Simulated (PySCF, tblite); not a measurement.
# C2H6BCl: bond homolysis, part 3 of 3

tblite 0.8.0 and PySCF 2.14.0. Atoms count from 0.

### 22 Single point (C2H5BCl radical): M06-2X/def2-SVP

Geometry: PBE0-D3(BJ)/def2-SVP.

What the job is given:

```
{"job": {"kind": "sp", "xc": "M06-2X", "basis": "def2-SVP", "grid": 3}, "charge": 0, "multiplicity": 2}
C     -1.182486    -0.545491    -0.051517
B     -0.030129     0.465276    -0.090700
C      1.404593     0.177139     0.466825
Cl    -0.357096     2.030070    -0.865482
H     -1.069557    -1.542867     0.388475
H     -2.175310    -0.327113    -0.458372
H      1.956670     1.086574     0.742277
H      1.985034    -0.320131    -0.333000
H      1.390801    -0.519197     1.319465
```

The log of the run:

```text
coarse grid: 34216 points
cycle   1  E = -563.9553114138  dE =  2.440e-01  |g| = 1.939e-01  |ddm| = 1.989e+00
cycle   2  E = -563.9723203321  dE = -1.701e-02  |g| = 1.321e-01  |ddm| = 4.442e-01
cycle   3  E = -563.9816219834  dE = -9.302e-03  |g| = 2.204e-02  |ddm| = 1.914e-01
cycle   4  E = -563.9819997393  dE = -3.778e-04  |g| = 7.883e-03  |ddm| = 3.297e-02
cycle   5  E = -563.9820523280  dE = -5.259e-05  |g| = 2.447e-03  |ddm| = 1.187e-02
cycle   6  E = -563.9820611625  dE = -8.835e-06  |g| = 1.181e-03  |ddm| = 5.656e-03
final grid: 110208 points
cycle   7  E = -563.9819279222  dE = -5.732e-06  |g| = 1.541e-03  |ddm| = 7.098e-03
cycle   8  E = -563.9819286517  dE = -7.294e-07  |g| = 1.272e-03  |ddm| = 4.180e-03
cycle   9  E = -563.9819295562  dE = -9.046e-07  |g| = 1.890e-04  |ddm| = 1.863e-03
cycle  10  E = -563.9819296119  dE = -5.565e-08  |g| = 9.896e-05  |ddm| = 4.124e-04
cycle  11  E = -563.9819296273  dE = -1.544e-08  |g| = 2.070e-05  |ddm| = 2.321e-04
cycle  12  E = -563.9819296283  dE = -9.484e-10  |g| = 1.132e-05  |ddm| = 5.769e-05
converged SCF energy = -563.9819296283
```

It took 9.7 s on 1 thread of Arm Neoverse V2, shared host.

### 23 Single point (H radical): M06-2X/def2-SVP

Geometry: atom.

What the job is given:

```
{"job": {"kind": "sp", "xc": "M06-2X", "basis": "def2-SVP", "grid": 3}, "charge": 0, "multiplicity": 2}
H      0.000000     0.000000     0.000000
```

The log of the run:

```text
coarse grid: 2472 points
cycle   1  E = -0.4929207040  dE = -9.617e-02  |g| = 5.796e-02  |ddm| = 4.732e-01
cycle   2  E = -0.4973952620  dE = -4.475e-03  |g| = 5.985e-03  |ddm| = 1.355e-01
cycle   3  E = -0.4974432617  dE = -4.800e-05  |g| = 1.431e-04  |ddm| = 1.524e-02
cycle   4  E = -0.4974432835  dE = -2.173e-08  |g| = 6.554e-05  |ddm| = 2.028e-04
final grid: 9808 points
cycle   5  E = -0.4974434790  dE = -5.238e-09  |g| = 7.885e-06  |ddm| = 1.440e-04
converged SCF energy = -0.4974434790
```

It took 0.06 s on 1 thread of Arm Neoverse V2, shared host.

### 24 Single point (C₂H₆B radical): M06-2X/def2-SVP

Geometry: PBE0-D3(BJ)/def2-SVP.

What the job is given:

```
{"job": {"kind": "sp", "xc": "M06-2X", "basis": "def2-SVP", "grid": 3}, "charge": 0, "multiplicity": 2}
C     -1.251389    -0.525085    -0.377680
B     -0.009060     0.394893    -0.256632
C      1.291984     0.171701     0.556127
H     -1.856208    -0.382195    -1.284708
H     -1.021435    -1.598776    -0.248744
H     -1.896306    -0.239733     0.478083
H      1.823121     1.088844     0.849731
H      1.964716    -0.369392    -0.139976
H      1.164075    -0.483272     1.437518
```

The log of the run:

```text
coarse grid: 30376 points
cycle   1  E = -104.4322722681  dE =  1.301e-01  |g| = 1.900e-01  |ddm| = 1.997e+00
cycle   2  E = -104.4498166857  dE = -1.754e-02  |g| = 1.239e-01  |ddm| = 3.362e-01
cycle   3  E = -104.4585340893  dE = -8.717e-03  |g| = 2.437e-02  |ddm| = 1.433e-01
cycle   4  E = -104.4591563315  dE = -6.222e-04  |g| = 4.204e-03  |ddm| = 6.462e-02
cycle   5  E = -104.4591768887  dE = -2.056e-05  |g| = 1.625e-03  |ddm| = 1.292e-02
cycle   6  E = -104.4591802083  dE = -3.320e-06  |g| = 5.149e-04  |ddm| = 7.217e-03
final grid: 101136 points
cycle   7  E = -104.4589377995  dE = -4.736e-06  |g| = 1.117e-03  |ddm| = 5.063e-03
cycle   8  E = -104.4589383233  dE = -5.238e-07  |g| = 8.775e-04  |ddm| = 1.991e-03
cycle   9  E = -104.4589387430  dE = -4.197e-07  |g| = 1.240e-04  |ddm| = 8.057e-04
cycle  10  E = -104.4589387783  dE = -3.528e-08  |g| = 3.484e-05  |ddm| = 4.943e-04
cycle  11  E = -104.4589387802  dE = -1.884e-09  |g| = 1.389e-05  |ddm| = 9.851e-05
converged SCF energy = -104.4589387802
```

Run time: 6 s. Hardware: 1 thread of Arm Neoverse V2, shared host.

### 25 Bond homolysis: M06-2X/def2-SVP

This step combines the energies above: geometries from PBE0-D3(BJ)/def2-SVP, zero-point and thermal terms from PBE0-D3(BJ)/def2-SVP.

What the job is given:

```
{"job": {"kind": "bd", "cap": 8, "geom": {"xc": "PBE0", "basis": "def2-SVP", "d3": "d3bj", "grid": 1}, "hess": 1, "level": {"xc": "M06-2X", "basis": "def2-SVP", "grid": 3}}, "charge": 0, "multiplicity": 1}
C     -1.246121    -0.523736    -0.326827
B     -0.039095     0.467231    -0.265807
C      1.282301     0.173276     0.515285
Cl    -0.181097     2.012202    -1.126536
H     -1.873246    -0.410719    -1.222003
H     -0.940470    -1.574508    -0.208573
H     -1.887619    -0.288086     0.544283
H      1.837639     1.071647     0.817854
H      1.936202    -0.393420    -0.175423
H      1.118996    -0.481304     1.385447
```

Output (the driver's rows laid out field by field):

```text
homolysis bond by bond, M06-2X/def2-SVP // PBE0-D3(BJ)/def2-SVP

row 1
  atoms                   0 1
  elements                C B
  length                  1.5629
  fragments               formula CH3, charge 0, multiplicity 2, smiles [CH3], kept yes, pieces 1, point_group D3h, largest_spin C 1.117; formula CH3BCl, charge 0, multiplicity 2, smiles C[B]Cl, kept yes, pieces 1, point_group C1, largest_spin B 0.916
  electronic              463.74
  zero_kelvin             439.0
  enthalpy                445.43
  free_energy             393.95

row 2
  atoms                   0 4
  elements                C H
  length                  1.0988
  fragments               formula C2H5BCl, charge 0, multiplicity 2, smiles [CH2]B(C)Cl, kept yes, pieces 1, point_group C1, largest_spin C 0.891; formula H, charge 0, multiplicity 2, smiles [H], kept yes, pieces 1
  electronic              420.57
  zero_kelvin             387.71
  enthalpy                393.36
  free_energy             357.05

row 3
  atoms                   1 3
  elements                B Cl
  length                  1.7742
  fragments               formula C2H6B, charge 0, multiplicity 2, smiles C[B]C, kept yes, pieces 1, point_group C2, largest_spin B 0.933; formula Cl, charge 0, multiplicity 2, smiles [Cl], kept yes, pieces 1
  electronic              537.21
  zero_kelvin             525.37
  enthalpy                529.24
  free_energy             487.6
```

Run time: 26 s. Hardware: 1 thread of Arm Neoverse V2, shared host.

Some single points behind these values are not shown above.

Dissociation energies (kJ/mol, gas phase, 298 K for the thermal columns):

```
  bond          fragments  electronic  enthalpy  free energy
 C0–B1     [CH3] + C[B]Cl       463.7     445.4        393.9
 C0–H4  [CH2]B(C)Cl + [H]       420.6     393.4        357.1
B1–Cl3       C[B]C + [Cl]       537.2     529.2        487.6
```

### 26 What came out

What follows sums up all 3 parts.

```
                                     quantity                  value
    strongest single infrared mode (GFN2-xTB)  1064 cm⁻¹, 205 km/mol
                 zero-point energy (GFN2-xTB)          48.4 kcal/mol
                                  point group                     C2
         rotational constants (main isotopes)   7.51, 4.42, 2.88 GHz
 bond enthalpy (ΔH), C0–B1 (M06-2X/def2-TZVP)           434.3 kJ/mol
 bond enthalpy (ΔH), C0–H4 (M06-2X/def2-TZVP)           394.9 kJ/mol
bond enthalpy (ΔH), B1–Cl3 (M06-2X/def2-TZVP)           521.5 kJ/mol
  bond enthalpy (ΔH), C0–B1 (M06-2X/def2-SVP)           445.4 kJ/mol
  bond enthalpy (ΔH), C0–H4 (M06-2X/def2-SVP)           393.4 kJ/mol
```

In words: The lowest mode is imaginary (59i cm⁻¹), so the xTB geometry is not a minimum. The strongest single mode, at 1064 cm⁻¹, has its largest shares on B1, H5 and H9 (the list is cut at 3 atoms). GFN2-xTB is a fitted tight-binding method: band positions and strengths are rough. Its intensities can rank the bands wrongly. Relaxing lowered the energy by 0.086 eV in 12 steps; the close pair that moved most is B1–Cl3, from 1.716 to 1.774 Å (PBE0/def2-SVP). At M06-2X/def2-TZVP the bond enthalpy (ΔH) runs from 394.9 kJ/mol (C0–H4) to 521.5 kJ/mol (B1–Cl3). At M06-2X/def2-SVP the bond enthalpy (ΔH) runs from 393.4 kJ/mol (C0–H4) to 529.2 kJ/mol (B1–Cl3).
